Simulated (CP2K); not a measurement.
# PM6 run of Ge2NH6Cl (SMILES [NH2][GeH2][GeH2][Cl])

What is the vertical singlet–triplet gap of Ge2NH6Cl at PM6? 

The results are computed with CP2K 2026.2.

2 further runs of the same task are left out: 1 that didn't finish, 1 set aside as unsound or not needed.

## Step 1: The system as given

Ge2NH6Cl has 10 atoms, charge 0, and is taken as a singlet. SMILES: `[NH2][GeH2][GeH2][Cl]`. The shape comes from GFN2-xTB, which is rough for such elements, and wasn't checked as a minimum. This is one conformer, not always the lowest.

Bond lengths: N1–Ge2 1.812 Å, Ge2–Ge3 2.400 Å, Ge3–Cl4 2.099 Å, N1–H5 1.011 Å, N1–H6 1.010 Å, Ge2–H7 1.526 Å, Ge2–H8 1.508 Å, Ge3–H9 1.528 Å, Ge3–H10 1.522 Å. Some angles: N1–Ge2–Ge3 108.1°, Ge2–Ge3–Cl4 112.9°, N1–Ge2–H7 113.2°, N1–Ge2–H8 104.1°, Ge3–Ge2–H7 111.6°, Ge3–Ge2–H8 114.5°, Ge2–N1–H5 117.4°, Ge2–N1–H6 118.0°, Ge2–Ge3–H9 113.9°, Ge2–Ge3–H10 114.5°.

## Step 2: Energy and gradient at PM6

The input, mol.inp:

```
&GLOBAL
   PROJECT_NAME mol
   RUN_TYPE ENERGY_FORCE
   PRINT_LEVEL MEDIUM
&END
&FORCE_EVAL
   METHOD QUICKSTEP
   &DFT
      CHARGE 0
      MULTIPLICITY 1
      # Quickstep
      &QS
         METHOD PM6
         EPS_DEFAULT 1.0E-10
         &SE
            &COULOMB
               CUTOFF [angstrom] 50
               RC_RANGE [angstrom] 0
            &END
            &EXCHANGE
               CUTOFF [angstrom] 50
               RC_RANGE [angstrom] 0
            &END
         &END
      &END
      &POISSON
         PERIODIC NONE
         POISSON_SOLVER ANALYTIC
      &END
      # self-consistent field
      &SCF
         SCF_GUESS ATOMIC
         EPS_SCF 1.0E-06
         MAX_SCF 150
         ADDED_MOS 2
         &DIAGONALIZATION
            ALGORITHM STANDARD
         &END
         &MIXING
            METHOD DIRECT_P_MIXING
            ALPHA 0.4
         &END
      &END
      &PRINT
         &MOMENTS
            PERIODIC F
            REFERENCE COM
            MAX_MOMENT 1
         &END
         &MO ON
            ENERGIES T
            OCCUPATION_NUMBERS T
            NDIGITS 6
            &EACH
               QS_SCF 0
            &END
            ADD_LAST NUMERIC
         &END
         &HIRSHFELD OFF
         &END
      &END
   &END
   # structure
   &SUBSYS
      # vacuum box
      &CELL
         ABC [angstrom] 11.2 13 12.3
         PERIODIC NONE
      &END
      &COORD
         N      4.207240     8.147730     5.924420
         Ge     5.735290     7.296120     5.452290
         Ge     5.950630     5.335440     6.820380
         Cl     4.362230     3.985830     6.571530
         H      4.021700     8.258740     6.911860
         H      3.983140     9.014170     5.455630
         H      6.972820     8.184400     5.546410
         H      5.558960     7.016200     3.980760
         H      6.001530     5.628650     8.319240
         H      7.216860     4.527910     6.571980
      &END
   &END
   # extra output
   &PRINT
      &FORCES ON
      &END
   &END
&END
```

The run is started by

```sh
$ OMP_NUM_THREADS=1 cp2k.psmp -i mol.inp -o mol.out
```

Log:

```text
CP2K| version string:                                       CP2K version 2026.2
[...]
 GLOBAL| Method name                                                        CP2K
[...]
 GLOBAL| Run type                                                   ENERGY_FORCE
[...]
                             - Atoms:                                         10
[...]
                             - Spherical basis functions:                     27
[...]
 Number of electrons:                                                         26
[...]
     1 P_Mix/Diag. 0.40E+00    0.0     0.83983560       -19.8765449105 -1.99E+01
[...]
    17 DIIS/Diag.  0.23E-06    0.0     0.00000098       -24.8457656758 -1.43E-11
  *** SCF run converged in    17 steps ***
  Core-core repulsion energy [eV]:                           1308.10034924965771
  Core Hamiltonian energy [eV]:                             -1060.44349440329984
  Two-electron integral energy [eV]:                        -1847.48904372366655
  Electronic energy [eV]:                                   -1984.18801626513300
  Total energy [eV]:                                         -676.08766701547540
  Atomic reference energy [eV]:                               676.16334749740338
  Heat of formation [kcal/mol]:                                 1.74523351171585
[...]
 SE_DIPOLE| Moment [Debye]         -3.03101484      -2.42632881      -0.49463166
 SE_DIPOLE| Derivative [a.u.]       0.00000000       0.00000000       0.00000000
 ENERGY| Total FORCE_EVAL ( QS ) energy [hartree]            -24.845765675846536
 FORCES| Atomic forces [hartree/bohr]
 FORCES|   Atom     x               y               z               |f|
 FORCES|      1 -1.06189748E-02  4.24968383E-03  6.33891789E-03   1.30768620E-02
 FORCES|      2  1.04874544E-02  1.55267846E-02 -1.53248696E-02   2.42057714E-02
 FORCES|      3  2.23187389E-02 -5.09538771E-03  2.06976715E-02   3.08623183E-02
 FORCES|      4 -1.62303849E-02 -1.27494577E-02 -3.58682570E-03   2.09484936E-02
 FORCES|      5 -7.12691348E-04  1.18830031E-03 -5.13124211E-04   1.47759367E-03
 FORCES|      6  6.10649783E-04  2.96809514E-04 -6.83161705E-05   6.82390024E-04
 FORCES|      7  8.25727907E-04 -2.40699429E-04  5.36863925E-03   5.43709943E-03
 FORCES|      8 -3.16216081E-03 -5.78618154E-03 -6.64893457E-03   9.36415980E-03
 FORCES|      9 -4.53461204E-03  3.53321833E-03  3.84995680E-05   5.74872337E-03
 FORCES|     10  1.01625278E-03 -9.23070177E-04 -6.30165800E-03   6.44947454E-03
 FORCES| Sum     3.05311332E-16 -3.61689845E-16  3.36536354E-16
 FORCES| Total atomic force                                       5.80767829E-16
[...]
```

It took 0.22 s on 1 thread of Arm Neoverse V2, shared host.

## Step 3: The triplet at the same level

The input, gas.inp:

```
&GLOBAL
 PROJECT_NAME gas
 RUN_TYPE ENERGY_FORCE
 PRINT_LEVEL MEDIUM
&END GLOBAL
&FORCE_EVAL
 METHOD Quickstep
 &DFT
  MULTIPLICITY 3
  UKS T
  ! Quickstep
  &QS
   METHOD PM6
   EPS_DEFAULT 1.0E-10
   &SE
    &COULOMB
     CUTOFF [angstrom] 50
     RC_RANGE [angstrom] 0
    &END COULOMB
    &EXCHANGE
     CUTOFF [angstrom] 50
     RC_RANGE [angstrom] 0
    &END EXCHANGE
   &END SE
  &END QS
  &POISSON
   PERIODIC NONE
   POISSON_SOLVER ANALYTIC
  &END POISSON
  &SCF
   SCF_GUESS ATOMIC
   EPS_SCF 1.0E-06
   MAX_SCF 50
   &OT
    MINIMIZER CG
    PRECONDITIONER FULL_ALL
   &END OT
   &OUTER_SCF
    EPS_SCF 1.0E-06
    MAX_SCF 5
   &END OUTER_SCF
  &END SCF
  ! extra output
  &PRINT
   &MOMENTS
    PERIODIC F
    REFERENCE COM
    MAX_MOMENT 1
   &END MOMENTS
   &MO_CUBES
    NLUMO 5
    NHOMO -1
    WRITE_CUBE F
   &END MO_CUBES
   &HIRSHFELD OFF
   &END HIRSHFELD
  &END PRINT
 &END DFT
 ! structure
 &SUBSYS
  &CELL
   ABC 11.2 13 12.3
   PERIODIC NONE
  &END CELL
  &COORD
   N      4.207240     8.147730     5.924420
   Ge     5.735290     7.296120     5.452290
   Ge     5.950630     5.335440     6.820380
   Cl     4.362230     3.985830     6.571530
   H      4.021700     8.258740     6.911860
   H      3.983140     9.014170     5.455630
   H      6.972820     8.184400     5.546410
   H      5.558960     7.016200     3.980760
   H      6.001530     5.628650     8.319240
   H      7.216860     4.527910     6.571980
  &END COORD
 &END SUBSYS
 &PRINT
  &FORCES ON
  &END FORCES
 &END PRINT
&END FORCE_EVAL
```

The run is started by

```sh
$ OMP_NUM_THREADS=1 cp2k.psmp -i gas.inp > gas.out 2>&1
```

Log:

```text
CP2K| version string:                                       CP2K version 2026.2
[...]
 GLOBAL| Method name                                                        CP2K
[...]
 GLOBAL| Run type                                                   ENERGY_FORCE
[...]
                             - Atoms:                                         10
[...]
                             - Spherical basis functions:                     27
[...]
 Number of electrons:                                                         14
[...]
     1 OT CG       0.15E+00    0.0     0.15581347       -20.9011183513 -2.09E+01
[...]
    20 OT CG       0.11E+01    0.0     0.00000066       -24.7328433115 -5.66E-10
  *** SCF run converged in    20 steps ***
  Core-core repulsion energy [eV]:                           1308.10034924965771
  Core Hamiltonian energy [eV]:                             -1046.75430086557481
  Two-electron integral energy [eV]:                        -1868.72188319656675
  Electronic energy [eV]:                                   -1981.11524246385829
  Total energy [eV]:                                         -673.01489321420058
  Atomic reference energy [eV]:                               676.16334749740338
  Heat of formation [kcal/mol]:                                72.60508634683224
[...]
 SE_DIPOLE| Moment [Debye]         -0.88114150      -1.48010017       0.32809094
 SE_DIPOLE| Derivative [a.u.]       0.00000000       0.00000000       0.00000000
 *** WARNING in qs_scf_post_se.F:140 :: Printing of MO cube files not ***
 *** implemented for Semi-Empirical method.                           ***
 ENERGY| Total FORCE_EVAL ( QS ) energy [hartree]            -24.732843311749278
 FORCES| Atomic forces [hartree/bohr]
 FORCES|   Atom     x               y               z               |f|
 FORCES|      1 -5.92983041E-03  1.73920998E-03  6.43032577E-03   8.91834231E-03
 FORCES|      2  6.66321717E-03  2.00477921E-02 -2.00755625E-02   2.91434494E-02
 FORCES|      3  3.15037935E-02 -4.52675223E-03  2.60240453E-02   4.11124242E-02
 FORCES|      4 -2.16051854E-02 -1.36879532E-02 -5.92820815E-03   2.62542902E-02
 FORCES|      5 -1.52775415E-03  1.12675647E-03  1.95979187E-05   1.89841960E-03
 FORCES|      6 -5.90987653E-04  5.20698239E-04 -3.79234708E-04   8.74192214E-04
 FORCES|      7 -9.02169590E-05 -3.32814250E-03  7.81908117E-03   8.49839408E-03
 FORCES|      8 -3.05816116E-03 -7.44224825E-03 -4.30943574E-03   9.12746652E-03
 FORCES|      9 -5.94389441E-03  5.29648078E-03 -1.00922688E-03   8.02503136E-03
 FORCES|     10  5.79019562E-04  2.54158591E-04 -8.59138213E-03   8.61462171E-03
 FORCES| Sum    -6.24500451E-16 -2.68014777E-16 -1.90819582E-16
 FORCES| Total atomic force                                       7.05864610E-16
[...]
```

Run time: 1.3 s. Hardware: 1 thread of Arm Neoverse V2, shared host.

## Step 4: Outcome

At PM6:

```
                                          quantity          value
                             singlet: total energy   -24.84577 Eh
                            singlet: dipole moment         3.91 D
                              singlet: HOMO energy       -9.13 eV
                              singlet: LUMO energy       -0.77 eV
                            singlet: HOMO–LUMO gap        8.36 eV
singlet: heat of formation at this unrelaxed shape   1.7 kcal/mol
                 singlet: largest force on an atom     1.587 eV/Å
                             triplet: total energy   -24.73284 Eh
                            triplet: dipole moment         1.75 D
triplet: heat of formation at this unrelaxed shape  72.6 kcal/mol
                 triplet: largest force on an atom     2.114 eV/Å
  vertical energy of the triplet above the singlet       3.073 eV
```

What this shows: At this shape the triplet lies 3.07 eV (296 kJ/mol) above the singlet. The largest force (singlet) is 1.59 eV/Å: the shape isn't a stationary point for this species at this level.
